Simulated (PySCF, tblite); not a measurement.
# BeH2F3+, ions with solvent: NMR shifts, interaction energy, infrared bands, spin-spin couplings and core binding energies, part 2 of 4

tblite 0.8.0 and PySCF 2.14.0. Atoms count from 0, parts from 1. The steps go on from the part before.

## 5. Interaction energy: wB97M-D3(BJ)/def2-TZVPD

Job settings and geometry (Å):

```
{"job": {"kind": "inter", "xc": "wB97M-D3(BJ)", "basis": "def2-TZVPD", "pairs": true}, "charge": 1, "multiplicity": 1, "parts": [{"atoms": "0-0", "charge": 2, "multiplicity": 1}, {"atoms": "1-3", "charge": -1, "multiplicity": 1}, {"atoms": "4-5", "charge": 0, "multiplicity": 1}]}
Be    -0.251408     0.247999     1.180023
F      0.897314     1.115991     1.908561
H      1.329150     1.880317     1.564667
F     -0.817013     0.436157    -0.057689
F     -0.570049    -0.896781     2.269538
H     -1.203652    -1.589737     2.182447
```

Method: wB97M-D3(BJ)/def2-TZVPD interaction energy, counterpoise and uncorrected, gas phase.

What it wrote:

```text
part 1, own basis, geometry of the cluster
coarse grid: 5088 points
cycle   1  E = -13.6666723722  dE =  1.010e+00  |g| = 7.243e-02  |ddm| = 1.211e+00
cycle   2  E = -13.6670297954  dE = -3.574e-04  |g| = 5.496e-03  |ddm| = 3.137e-02
cycle   3  E = -13.6670310628  dE = -1.267e-06  |g| = 1.821e-04  |ddm| = 1.148e-03
final grid: 11032 points
cycle   4  E = -13.6670311280  dE = -2.751e-09  |g| = 1.044e-05  |ddm| = 1.059e-04
cycle   5  E = -13.6670311280  dE = -9.752e-12  |g| = 6.484e-07  |ddm| = 5.218e-06
converged SCF energy = -13.6670311280

part 2, own basis, geometry of the cluster
coarse grid: 13072 points
cycle   1  E = -200.2242751083  dE = -2.590e-01  |g| = 9.729e-01  |ddm| = 6.948e-01
cycle   2  E = -199.1123595640  dE =  1.112e+00  |g| = 2.558e+00  |ddm| = 1.319e+01
cycle   3  E = -200.3950926999  dE = -1.283e+00  |g| = 2.888e-01  |ddm| = 1.300e+01
cycle   4  E = -200.4065308934  dE = -1.144e-02  |g| = 1.402e-01  |ddm| = 1.745e-01
cycle   5  E = -200.4090628848  dE = -2.532e-03  |g| = 2.804e-02  |ddm| = 1.175e-01
cycle   6  E = -200.4092313269  dE = -1.684e-04  |g| = 5.154e-03  |ddm| = 7.544e-02
cycle   7  E = -200.4092434381  dE = -1.211e-05  |g| = 1.192e-03  |ddm| = 2.171e-02
cycle   8  E = -200.4092454280  dE = -1.990e-06  |g| = 2.855e-04  |ddm| = 1.132e-02
final grid: 28584 points
cycle   9  E = -200.4092142203  dE = -1.716e-07  |g| = 2.167e-04  |ddm| = 2.208e-03
cycle  10  E = -200.4092142526  dE = -3.224e-08  |g| = 2.381e-04  |ddm| = 1.115e-03
cycle  11  E = -200.4092142642  dE = -1.161e-08  |g| = 5.454e-05  |ddm| = 2.676e-04
cycle  12  E = -200.4092142706  dE = -6.405e-09  |g| = 3.537e-05  |ddm| = 6.529e-04
cycle  13  E = -200.4092142711  dE = -4.796e-10  |g| = 5.325e-06  |ddm| = 1.504e-04
converged SCF energy = -200.4092142711

part 3, own basis, geometry of the cluster
coarse grid: 7776 points
cycle   1  E = -100.4673086056  dE = -1.115e-01  |g| = 4.674e-01  |ddm| = 6.128e-01
cycle   2  E = -100.4700579878  dE = -2.749e-03  |g| = 5.171e-01  |ddm| = 3.865e-01
cycle   3  E = -100.5049317166  dE = -3.487e-02  |g| = 2.602e-02  |ddm| = 1.719e-01
cycle   4  E = -100.5050096206  dE = -7.790e-05  |g| = 5.276e-03  |ddm| = 1.073e-02
cycle   5  E = -100.5050147012  dE = -5.081e-06  |g| = 4.632e-04  |ddm| = 3.858e-03
final grid: 16976 points
cycle   6  E = -100.5050048691  dE = -7.707e-08  |g| = 1.125e-04  |ddm| = 8.720e-04
cycle   7  E = -100.5050048736  dE = -4.468e-09  |g| = 7.823e-05  |ddm| = 2.312e-04
cycle   8  E = -100.5050048744  dE = -8.369e-10  |g| = 2.682e-05  |ddm| = 4.088e-05
converged SCF energy = -100.5050048744

part 1, own basis, relaxed alone: E = -13.6670311280 (as before)

part 2, own basis, relaxed alone
coarse grid: 13072 points
cycle   1  E = -200.3692948325  dE = -3.076e-01  |g| = 8.361e-01  |ddm| = 6.937e-01
cycle   2  E = -200.3396641278  dE =  2.963e-02  |g| = 1.058e+00  |ddm| = 8.284e-01
cycle   3  E = -200.4879956544  dE = -1.483e-01  |g| = 4.096e-02  |ddm| = 3.923e-01
cycle   4  E = -200.4881932228  dE = -1.976e-04  |g| = 1.238e-02  |ddm| = 2.506e-02
cycle   5  E = -200.4882164922  dE = -2.327e-05  |g| = 1.276e-03  |ddm| = 7.984e-03
cycle   6  E = -200.4882170794  dE = -5.872e-07  |g| = 2.140e-04  |ddm| = 2.627e-03
final grid: 28584 points
cycle   7  E = -200.4881668045  dE = -2.982e-08  |g| = 2.305e-04  |ddm| = 5.470e-04
cycle   8  E = -200.4881668057  dE = -1.215e-09  |g| = 2.464e-04  |ddm| = 2.068e-04
cycle   9  E = -200.4881668135  dE = -7.850e-09  |g| = 1.461e-05  |ddm| = 9.237e-05
cycle  10  E = -200.4881668136  dE = -1.271e-10  |g| = 9.535e-06  |ddm| = 4.196e-05
converged SCF energy = -200.4881668136

part 3, own basis, relaxed alone
coarse grid: 7776 points
cycle   1  E = -100.4688202104  dE = -9.408e-02  |g| = 4.644e-01  |ddm| = 6.197e-01
cycle   2  E = -100.4725013631  dE = -3.681e-03  |g| = 5.038e-01  |ddm| = 3.808e-01
cycle   3  E = -100.5053149830  dE = -3.281e-02  |g| = 2.574e-02  |ddm| = 1.678e-01
cycle   4  E = -100.5053909607  dE = -7.598e-05  |g| = 5.006e-03  |ddm| = 1.077e-02
cycle   5  E = -100.5053956018  dE = -4.641e-06  |g| = 4.334e-04  |ddm| = 3.766e-03
final grid: 16976 points
cycle   6  E = -100.5053933471  dE = -6.405e-08  |g| = 1.050e-04  |ddm| = 8.212e-04
cycle   7  E = -100.5053933505  dE = -3.450e-09  |g| = 7.920e-05  |ddm| = 2.172e-04
cycle   8  E = -100.5053933514  dE = -8.221e-10  |g| = 2.086e-05  |ddm| = 3.724e-05
converged SCF energy = -100.5053933514

cluster
final grid: 56584 points
cycle   1  E = -315.4861426050  dE = -2.935e-01  |g| = 3.457e-01  |ddm| = 2.290e+00
cycle   2  E = -315.5003863490  dE = -1.424e-02  |g| = 1.732e-01  |ddm| = 4.581e-01
cycle   3  E = -315.5038539691  dE = -3.468e-03  |g| = 5.421e-02  |ddm| = 8.056e-02
cycle   4  E = -315.5042266935  dE = -3.727e-04  |g| = 5.496e-03  |ddm| = 2.415e-02
cycle   5  E = -315.5042380039  dE = -1.131e-05  |g| = 1.392e-03  |ddm| = 1.154e-02
cycle   6  E = -315.5042384485  dE = -4.446e-07  |g| = 9.024e-04  |ddm| = 1.557e-03
cycle   7  E = -315.5042386054  dE = -1.570e-07  |g| = 1.093e-04  |ddm| = 8.270e-04
cycle   8  E = -315.5042386128  dE = -7.318e-09  |g| = 2.792e-05  |ddm| = 1.980e-04
cycle   9  E = -315.5042386132  dE = -4.266e-10  |g| = 1.111e-05  |ddm| = 6.781e-05
converged SCF energy = -315.5042386132

part 1 in the basis of the cluster
final grid: 56584 points
cycle   1  E = 9.9172793077  dE =  2.358e+01  |g| = 6.735e+00  |ddm| = 6.423e+01
cycle   2  E = -13.5548173202  dE = -2.347e+01  |g| = 1.465e+00  |ddm| = 6.422e+01
cycle   3  E = -13.6670212534  dE = -1.122e-01  |g| = 3.453e-02  |ddm| = 8.086e-01
cycle   4  E = -13.6670762696  dE = -5.502e-05  |g| = 1.643e-03  |ddm| = 2.602e-02
cycle   5  E = -13.6670764336  dE = -1.640e-07  |g| = 1.795e-05  |ddm| = 1.155e-03
cycle   6  E = -13.6670764336  dE = -2.876e-11  |g| = 3.775e-07  |ddm| = 2.690e-05
converged SCF energy = -13.6670764336

part 2 in the basis of the cluster
final grid: 56584 points
cycle   1  E = -200.4094484622  dE = -2.078e-04  |g| = 3.235e-03  |ddm| = 2.134e-01
cycle   2  E = -200.4094575876  dE = -9.125e-06  |g| = 1.302e-03  |ddm| = 4.266e-02
cycle   3  E = -200.4094585135  dE = -9.259e-07  |g| = 1.451e-03  |ddm| = 1.193e-02
cycle   4  E = -200.4094589623  dE = -4.488e-07  |g| = 1.398e-04  |ddm| = 4.578e-03
cycle   5  E = -200.4094590000  dE = -3.765e-08  |g| = 1.138e-04  |ddm| = 2.082e-03
cycle   6  E = -200.4094590041  dE = -4.150e-09  |g| = 1.638e-05  |ddm| = 4.552e-04
cycle   7  E = -200.4094590047  dE = -5.429e-10  |g| = 5.732e-06  |ddm| = 1.538e-04
converged SCF energy = -200.4094590047

part 3 in the basis of the cluster
final grid: 56584 points
cycle   1  E = -100.5051253153  dE = -1.215e-04  |g| = 2.432e-03  |ddm| = 1.581e-01
cycle   2  E = -100.5051277945  dE = -2.479e-06  |g| = 4.782e-04  |ddm| = 2.319e-02
cycle   3  E = -100.5051278661  dE = -7.164e-08  |g| = 3.690e-04  |ddm| = 4.589e-03
cycle   4  E = -100.5051278837  dE = -1.757e-08  |g| = 1.961e-05  |ddm| = 2.446e-04
cycle   5  E = -100.5051278838  dE = -1.337e-10  |g| = 2.468e-06  |ddm| = 1.258e-04
converged SCF energy = -100.5051278838

parts 1 and 2 in the basis of the cluster
final grid: 56584 points
cycle   1  E = -214.9208206051  dE = -2.603e-01  |g| = 2.840e-01  |ddm| = 2.160e+00
cycle   2  E = -214.9307460337  dE = -9.925e-03  |g| = 1.388e-01  |ddm| = 3.373e-01
cycle   3  E = -214.9328576143  dE = -2.112e-03  |g| = 4.977e-02  |ddm| = 6.417e-02
cycle   4  E = -214.9331903417  dE = -3.327e-04  |g| = 6.668e-03  |ddm| = 2.419e-02
cycle   5  E = -214.9332080196  dE = -1.768e-05  |g| = 3.589e-03  |ddm| = 1.519e-02
cycle   6  E = -214.9332104944  dE = -2.475e-06  |g| = 8.915e-04  |ddm| = 2.306e-03
cycle   7  E = -214.9332110309  dE = -5.366e-07  |g| = 1.335e-04  |ddm| = 2.116e-03
cycle   8  E = -214.9332110517  dE = -2.079e-08  |g| = 2.957e-05  |ddm| = 4.047e-04
cycle   9  E = -214.9332110525  dE = -7.774e-10  |g| = 6.006e-06  |ddm| = 8.720e-05
converged SCF energy = -214.9332110525

parts 1 and 3 in the basis of the cluster
final grid: 56584 points
cycle   1  E = -114.3170375394  dE = -1.002e-01  |g| = 1.474e-01  |ddm| = 1.001e+00
cycle   2  E = -114.3206779176  dE = -3.640e-03  |g| = 6.497e-02  |ddm| = 1.272e-01
cycle   3  E = -114.3211259036  dE = -4.480e-04  |g| = 2.752e-02  |ddm| = 3.157e-02
cycle   4  E = -114.3212294296  dE = -1.035e-04  |g| = 5.762e-03  |ddm| = 1.428e-02
cycle   5  E = -114.3212365853  dE = -7.156e-06  |g| = 3.978e-04  |ddm| = 4.550e-03
cycle   6  E = -114.3212367170  dE = -1.317e-07  |g| = 9.333e-05  |ddm| = 8.650e-04
cycle   7  E = -114.3212367230  dE = -6.004e-09  |g| = 1.852e-05  |ddm| = 1.864e-04
cycle   8  E = -114.3212367233  dE = -3.183e-10  |g| = 3.506e-06  |ddm| = 5.088e-05
converged SCF energy = -114.3212367233

parts 2 and 3 in the basis of the cluster
final grid: 56584 points
cycle   1  E = -300.9026239364  dE = -3.635e-03  |g| = 5.997e-02  |ddm| = 3.216e-01
cycle   2  E = -300.9026518551  dE = -2.792e-05  |g| = 6.604e-02  |ddm| = 7.189e-02
cycle   3  E = -300.9032319955  dE = -5.801e-04  |g| = 6.750e-03  |ddm| = 3.044e-02
cycle   4  E = -300.9032419108  dE = -9.915e-06  |g| = 4.100e-03  |ddm| = 1.037e-02
cycle   5  E = -300.9032457631  dE = -3.852e-06  |g| = 1.159e-03  |ddm| = 6.192e-03
cycle   6  E = -300.9032465412  dE = -7.781e-07  |g| = 2.248e-04  |ddm| = 3.734e-03
cycle   7  E = -300.9032466320  dE = -9.080e-08  |g| = 1.041e-04  |ddm| = 1.348e-03
cycle   8  E = -300.9032466391  dE = -7.143e-09  |g| = 4.299e-05  |ddm| = 3.205e-04
cycle   9  E = -300.9032466408  dE = -1.704e-09  |g| = 1.054e-05  |ddm| = 2.160e-04
cycle  10  E = -300.9032466410  dE = -2.245e-10  |g| = 3.763e-06  |ddm| = 9.142e-05
converged SCF energy = -300.9032466410

Interaction energy (kcal/mol)
  counterpoise     -580.485
  uncorrected      -580.728
  dispersion part    -1.560
  deformation        49.895
  binding          -530.590

Decomposition of the uncorrected value (kcal/mol)
  electrostatic    -486.259
  Pauli             102.638
  orbital          -195.547
  dispersion         -1.560

Charge of each part in the cluster: 1.920 -0.941 0.021

Pairs (kcal/mol): 1-2 -538.271, 1-3 -94.186, 2-3 6.688
  two-body sum -625.769, many-body rest 45.284
```

Run time: 38 s. Hardware: 1 thread of Arm Neoverse V1, shared host; peak memory 0.56 GiB.

Contacts at this geometry (a selection, picked against the atoms' radii; other short pairs can be missing):

```csv
atoms,distance (Å),kind (by distance and angle),angle (°)
Be0···F3,1.37,bonding distance,–
Be0···F4,1.61,bonding distance,–
Be0···F1,1.61,bonding distance,–
Be0···H5,2.30,inside the van der Waals sum,–
Be0···H2,2.30,inside the van der Waals sum,–
```

The decomposition goes in steps from the parts' own densities: electrostatics between them unchanged, then the rise on making their orbitals orthogonal (called Pauli here; it holds the exchange-correlation between the parts too, so it can be small or negative at long range), then orbital relaxation, then the dispersion term. Charges of the parts share the cluster's density out in proportion to the parts' own densities.

The SCF energies in the log hold no dispersion term; the tabulated energies do.

The parts:

```csv
part,SMILES,deformation (kcal/mol),HOMO alone (eV),charge in the cluster (e)
1,[Be+2],0.00,-140.85,1.920
2,F[H-]F,49.65,-5.55,-0.941
3,F,0.24,-14.54,0.021
```

0.96 electrons are displaced on forming the cluster; the change lies nearest to F3 32 %; Be0 22 %; F1 16 %; F4 13 %.

The parts are deformed by 49.89 kcal/mol, far from their own shapes, so the interaction energy overstates the binding by that much, and the relaxed parts may be other isomers.

## 6. Interaction energy: PBE0-D3(BJ)/def2-TZVPD

Job settings and geometry (Å):

```
{"job": {"kind": "inter", "xc": "PBE0", "basis": "def2-TZVPD", "disp": "d3bj"}, "charge": 1, "multiplicity": 1, "parts": [{"atoms": "0-0", "charge": 2, "multiplicity": 1}, {"atoms": "1-3", "charge": -1, "multiplicity": 1}, {"atoms": "4-5", "charge": 0, "multiplicity": 1}]}
Be    -0.251408     0.247999     1.180023
F      0.897314     1.115991     1.908561
H      1.329150     1.880317     1.564667
F     -0.817013     0.436157    -0.057689
F     -0.570049    -0.896781     2.269538
H     -1.203652    -1.589737     2.182447
```

Method: PBE0-D3(BJ)/def2-TZVPD interaction energy, counterpoise and uncorrected, gas phase.

What it wrote:

```text
part 1, own basis, geometry of the cluster
coarse grid: 1064 points
cycle   1  E = -13.6271741944  dE =  1.007e+00  |g| = 7.625e-02  |ddm| = 1.212e+00
cycle   2  E = -13.6275896124  dE = -4.154e-04  |g| = 8.398e-03  |ddm| = 2.684e-02
cycle   3  E = -13.6275927659  dE = -3.154e-06  |g| = 1.261e-04  |ddm| = 1.503e-03
final grid: 11032 points
cycle   4  E = -13.6281066641  dE = -2.630e-09  |g| = 1.965e-05  |ddm| = 7.487e-05
cycle   5  E = -13.6281066641  dE = -1.669e-11  |g| = 1.709e-06  |ddm| = 3.820e-06
converged SCF energy = -13.6281066641

part 2, own basis, geometry of the cluster
coarse grid: 2792 points
cycle   1  E = -199.9835187045  dE = -1.104e-01  |g| = 1.005e+00  |ddm| = 7.043e-01
cycle   2  E = -193.1183783060  dE =  6.865e+00  |g| = 4.243e+00  |ddm| = 3.880e+01
cycle   3  E = -200.1181781355  dE = -7.000e+00  |g| = 5.951e-01  |ddm| = 3.877e+01
cycle   4  E = -200.1615800786  dE = -4.340e-02  |g| = 3.425e-01  |ddm| = 3.837e-01
cycle   5  E = -200.1765692336  dE = -1.499e-02  |g| = 5.968e-02  |ddm| = 1.280e-01
cycle   6  E = -200.1771441037  dE = -5.749e-04  |g| = 1.179e-02  |ddm| = 2.463e-02
cycle   7  E = -200.1771666300  dE = -2.253e-05  |g| = 1.350e-03  |ddm| = 5.765e-03
cycle   8  E = -200.1771669345  dE = -3.045e-07  |g| = 7.610e-05  |ddm| = 1.225e-03
final grid: 28584 points
cycle   9  E = -200.1822760184  dE = -2.561e-05  |g| = 3.807e-03  |ddm| = 9.661e-03
cycle  10  E = -200.1822739064  dE =  2.112e-06  |g| = 5.473e-03  |ddm| = 3.456e-03
cycle  11  E = -200.1822780446  dE = -4.138e-06  |g| = 1.796e-04  |ddm| = 2.096e-03
cycle  12  E = -200.1822780406  dE =  4.032e-09  |g| = 2.423e-04  |ddm| = 2.285e-04
cycle  13  E = -200.1822780497  dE = -9.061e-09  |g| = 2.562e-05  |ddm| = 1.263e-04
cycle  14  E = -200.1822780498  dE = -1.098e-10  |g| = 2.367e-06  |ddm| = 2.396e-05
converged SCF energy = -200.1822780498

part 3, own basis, geometry of the cluster
coarse grid: 1712 points
cycle   1  E = -100.3520559169  dE = -5.061e-02  |g| = 4.977e-01  |ddm| = 6.184e-01
cycle   2  E = -100.3085883366  dE =  4.347e-02  |g| = 7.623e-01  |ddm| = 5.216e-01
cycle   3  E = -100.3928646432  dE = -8.428e-02  |g| = 2.339e-02  |ddm| = 2.963e-01
cycle   4  E = -100.3929447746  dE = -8.013e-05  |g| = 4.545e-03  |ddm| = 1.009e-02
cycle   5  E = -100.3929471243  dE = -2.350e-06  |g| = 3.758e-04  |ddm| = 1.356e-03
final grid: 16976 points
cycle   6  E = -100.3943285912  dE = -2.068e-05  |g| = 3.302e-03  |ddm| = 7.727e-03
cycle   7  E = -100.3943272134  dE =  1.378e-06  |g| = 4.594e-03  |ddm| = 2.795e-03
cycle   8  E = -100.3943300915  dE = -2.878e-06  |g| = 1.002e-04  |ddm| = 1.686e-03
cycle   9  E = -100.3943300928  dE = -1.315e-09  |g| = 1.914e-05  |ddm| = 4.000e-05
cycle  10  E = -100.3943300928  dE = -5.501e-11  |g| = 3.196e-06  |ddm| = 1.034e-05
converged SCF energy = -100.3943300928

part 1, own basis, relaxed alone: E = -13.6281066641 (as before)

part 2, own basis, relaxed alone
coarse grid: 2792 points
cycle   1  E = -200.1268515230  dE = -1.859e-01  |g| = 8.657e-01  |ddm| = 7.162e-01
cycle   2  E = -199.8997714792  dE =  2.271e-01  |g| = 1.521e+00  |ddm| = 1.213e+00
cycle   3  E = -200.2526952346  dE = -3.529e-01  |g| = 2.744e-02  |ddm| = 9.160e-01
cycle   4  E = -200.2528212967  dE = -1.261e-04  |g| = 1.218e-02  |ddm| = 2.573e-02
cycle   5  E = -200.2528420764  dE = -2.078e-05  |g| = 2.788e-03  |ddm| = 7.475e-03
cycle   6  E = -200.2528432257  dE = -1.149e-06  |g| = 1.475e-04  |ddm| = 1.303e-03
final grid: 28584 points
cycle   7  E = -200.2648780636  dE = -3.613e-05  |g| = 2.654e-03  |ddm| = 1.383e-02
cycle   8  E = -200.2648775242  dE =  5.394e-07  |g| = 3.247e-03  |ddm| = 2.292e-03
cycle   9  E = -200.2648789503  dE = -1.426e-06  |g| = 3.749e-04  |ddm| = 1.391e-03
cycle  10  E = -200.2648789691  dE = -1.880e-08  |g| = 6.297e-05  |ddm| = 1.776e-04
cycle  11  E = -200.2648789693  dE = -2.447e-10  |g| = 4.945e-05  |ddm| = 4.453e-05
cycle  12  E = -200.2648789697  dE = -3.488e-10  |g| = 4.543e-06  |ddm| = 2.152e-05
converged SCF energy = -200.2648789697

part 3, own basis, relaxed alone
coarse grid: 1712 points
cycle   1  E = -100.3540908781  dE = -3.605e-02  |g| = 4.957e-01  |ddm| = 6.253e-01
cycle   2  E = -100.3145735878  dE =  3.952e-02  |g| = 7.430e-01  |ddm| = 5.125e-01
cycle   3  E = -100.3938131748  dE = -7.924e-02  |g| = 2.284e-02  |ddm| = 2.892e-01
cycle   4  E = -100.3938887374  dE = -7.556e-05  |g| = 4.205e-03  |ddm| = 9.787e-03
cycle   5  E = -100.3938907210  dE = -1.984e-06  |g| = 3.555e-04  |ddm| = 1.247e-03
final grid: 16976 points
cycle   6  E = -100.3948395310  dE = -1.854e-05  |g| = 3.986e-03  |ddm| = 7.481e-03
cycle   7  E = -100.3948376182  dE =  1.913e-06  |g| = 5.481e-03  |ddm| = 3.344e-03
cycle   8  E = -100.3948416817  dE = -4.064e-06  |g| = 9.959e-05  |ddm| = 2.007e-03
cycle   9  E = -100.3948416830  dE = -1.286e-09  |g| = 1.781e-05  |ddm| = 3.935e-05
cycle  10  E = -100.3948416831  dE = -4.795e-11  |g| = 3.052e-06  |ddm| = 1.027e-05
converged SCF energy = -100.3948416831

cluster
final grid: 56584 points
cycle   1  E = -315.0929021512  dE = -2.701e-01  |g| = 4.787e-01  |ddm| = 2.657e+00
cycle   2  E = -315.1203267079  dE = -2.742e-02  |g| = 3.097e-01  |ddm| = 9.781e-01
cycle   3  E = -315.1338652234  dE = -1.354e-02  |g| = 1.026e-01  |ddm| = 2.597e-01
cycle   4  E = -315.1352553036  dE = -1.390e-03  |g| = 8.120e-03  |ddm| = 4.243e-02
cycle   5  E = -315.1352586790  dE = -3.375e-06  |g| = 6.554e-03  |ddm| = 9.702e-03
cycle   6  E = -315.1352646731  dE = -5.994e-06  |g| = 5.139e-04  |ddm| = 3.574e-03
cycle   7  E = -315.1352647072  dE = -3.406e-08  |g| = 5.646e-05  |ddm| = 2.801e-04
cycle   8  E = -315.1352647076  dE = -4.641e-10  |g| = 1.175e-05  |ddm| = 5.617e-05
converged SCF energy = -315.1352647076

part 1 in the basis of the cluster
final grid: 56584 points
cycle   1  E = -13.6281996789  dE = -9.301e-05  |g| = 8.767e-04  |ddm| = 1.353e-01
cycle   2  E = -13.6281997145  dE = -3.566e-08  |g| = 4.302e-05  |ddm| = 1.801e-03
cycle   3  E = -13.6281997146  dE = -1.127e-10  |g| = 3.439e-06  |ddm| = 5.175e-05
converged SCF energy = -13.6281997146

part 2 in the basis of the cluster
final grid: 56584 points
cycle   1  E = -200.1825801760  dE = -2.725e-04  |g| = 2.859e-03  |ddm| = 2.761e-01
cycle   2  E = -200.1825795265  dE =  6.495e-07  |g| = 5.198e-03  |ddm| = 2.266e-02
cycle   3  E = -200.1825838062  dE = -4.280e-06  |g| = 3.686e-04  |ddm| = 4.189e-03
cycle   4  E = -200.1825838563  dE = -5.017e-08  |g| = 2.365e-04  |ddm| = 2.634e-03
cycle   5  E = -200.1825838647  dE = -8.384e-09  |g| = 4.034e-05  |ddm| = 2.328e-04
cycle   6  E = -200.1825838652  dE = -4.388e-10  |g| = 5.352e-06  |ddm| = 1.254e-04
converged SCF energy = -200.1825838652

part 3 in the basis of the cluster
final grid: 56584 points
cycle   1  E = -100.3944502949  dE = -1.228e-04  |g| = 9.984e-04  |ddm| = 1.716e-01
cycle   2  E = -100.3944506323  dE = -3.375e-07  |g| = 4.201e-04  |ddm| = 8.854e-03
cycle   3  E = -100.3944506348  dE = -2.481e-09  |g| = 4.154e-04  |ddm| = 7.533e-04
cycle   4  E = -100.3944506584  dE = -2.360e-08  |g| = 1.067e-05  |ddm| = 1.688e-04
cycle   5  E = -100.3944506584  dE = -1.802e-11  |g| = 1.206e-06  |ddm| = 8.089e-06
converged SCF energy = -100.3944506584

Interaction energy (kcal/mol)
  counterpoise     -584.481
  uncorrected      -584.790
  dispersion part    -0.878
  deformation        52.162
  binding          -532.319

Decomposition of the uncorrected value (kcal/mol)
  electrostatic    -488.814
  Pauli             100.965
  orbital          -196.063
  dispersion         -0.878

Charge of each part in the cluster: 1.917 -0.938 0.021
```

It took 8.4 s on 1 thread of Arm Neoverse V1, shared host; peak memory 0.56 GiB.

In short: -584.5 kcal/mol with counterpoise, basis-set superposition error 0.31.

The parts are deformed by 52.16 kcal/mol, far from their own shapes, so the interaction energy overstates the binding by that much, and the relaxed parts may be other isomers.

(Continued in part 3 of 4.)
